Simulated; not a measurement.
# LiNiH2: one candidate structure

Where does LiNiH2 go from the start given, KCuO2 type (Cmcm, No. 63)?

Method: DFT PBE, scalar-relativistic, plane waves, PAW.

## 1. Starting point

Symmetry: Cmcm, No. 63, orthorhombic system. Conventional cell: a = 3.317 Å, b = 8.919 Å, c = 4.114 Å, α = 90.00°, β = 90.00°, γ = 90.00°. Li (site symmetry m2m) is surrounded by 6 H at 2.01 to 2.12 Å. Ni (site symmetry m2m) has 4 H at 1.40 Å as nearest neighbours. 

Coordinates:

```xyz
8
Lattice="1.6585 -4.4594 0.0000 1.6585 4.4594 0.0000 0.0000 0.0000 4.1140" Properties=species:S:1:pos:R:3 pbc="T T T"
Li    1.6585   -1.7838    1.0285
Li    1.6585    1.7838    3.0855
Ni    0.0000    0.0000    1.0285
Ni    0.0000    0.0000    3.0855
H     1.6585   -3.5140    0.0000
H     1.6585    3.5140    2.0570
H     1.6585    3.5140    0.0000
H     1.6585   -3.5140    2.0570
```

## 2. A first look at the start

Contents of input.yaml:

```yaml
crystal:
  lattice:
    - [1.6585237886, -4.4594175094, 0.0]
    - [1.6585237886, 4.4594175094, 0.0]
    - [0.0, 0.0, 4.1140498555]
  atoms:
    - { symbol: Li, position: [0.7, 0.3, 0.25] }
    - { symbol: Li, position: [0.3, 0.7, 0.75] }
    - { symbol: Ni, position: [0.0, 0.0, 0.25], spin: 2.0 }
    - { symbol: Ni, position: [0.0, 0.0, 0.75], spin: 2.0 }
    - { symbol: H, position: [0.894, 0.106, 0.0] }
    - { symbol: H, position: [0.106, 0.894, 0.5] }
    - { symbol: H, position: [0.106, 0.894, 0.0] }
    - { symbol: H, position: [0.894, 0.106, 0.5] }
basis:
  ecutwfc: 420
kpoints:
  mp_grid: { grid: [6, 6, 4] }
hamiltonian:
  xc: pbe
scf:
  occupations: { method: gaussian, width: 0.1 }
  lower_state_search: "off"
output:
  forces: true
  stress: true
  eigenvalues: true
  populations: true
magnetization:
  spin_polarized: true
```

On the command line:

```sh
$ dft run input.yaml --threads 1 --pin off --max-ram 2560MiB --backend cpu --events-out ev --progress --plain --runs-dir out
```

What it wrote, shortened:

```text
[...]
SCF converged after 15 iterations
Magnetization: 0.0000 μB (23.0000 up, 23.0000 down)
Absolute magnetization: 0.0000 μB (∫|ρ↑−ρ↓|, with the PAW one-centre terms)
Spin contamination: 0.0000 ħ² per cell (⟨S²⟩ above its minimum at these occupations)
[...]
Free energy (F): -12150.235739 eV
[...]
E sigma→0 (E₀):  -12150.232617 eV
Entropy (-TS):   -0.006244 eV (-0.780 meV/atom)
Fermi energy:    8.163841 eV
[...]
--- Forces (eV/Å), atoms counted from 1 ---
  atom   1  Li     0.00000000     0.19802863     0.00000000
  atom   2  Li     0.00000000    -0.19802863     0.00000000
  atom   3  Ni     0.00000000     0.30331626     0.00000000
[...]
  atom   7  H      0.00000000    -3.68296321     0.09180181
  atom   8  H      0.00000000     3.68296321     0.09180181
[...]
--- Stress (GPa, compression-positive) ---
        2.295301       0.000000       0.000000
        0.000000      33.333166       0.000000
        0.000000       0.000000     100.628660
  P = ⅓ Tr σ = 45.4190 GPa (454.190 kbar)
--- Band table (eV; the first three rows and the last of 78) ---
[...]
--- Löwdin populations: 8 sites ---
  site symbol       q [e]    m [muB]
     0     Li      2.4701     0.0000
     1     Li      2.4701     0.0000
     2     Ni     17.7176    -0.0000
     3     Ni     17.7176    -0.0000
     4      H      1.2870     0.0000
     5      H      1.2870     0.0000
     6      H      1.2870     0.0000
     7      H      1.2870     0.0000
  spilling = 0.010355 (of n_electrons = 46.000000)
```

Run time: 15 s. Hardware: 1 thread of Arm Neoverse V1, shared host; peak memory 0.41 GiB.

Per atom:

| atom | Löwdin electrons |
| --- | --- |
| Li1 | 2.47 |
| Li2 | 2.47 |
| Ni3 | 17.72 |
| Ni4 | 17.72 |
| H5 | 1.29 |
| H6 | 1.29 |
| H7 | 1.29 |
| H8 | 1.29 |

The Löwdin counts miss 0.48 of the 46 electrons, which the atomic orbitals do not span, so they are no charges.

Read-out: pressure 45.4 GPa, largest force 3.68 eV/Å, gap on this mesh none (metal). With stress or forces this large, a rough relaxation on a coarse mesh goes ahead of the careful one.

[end of part 1 of 4]
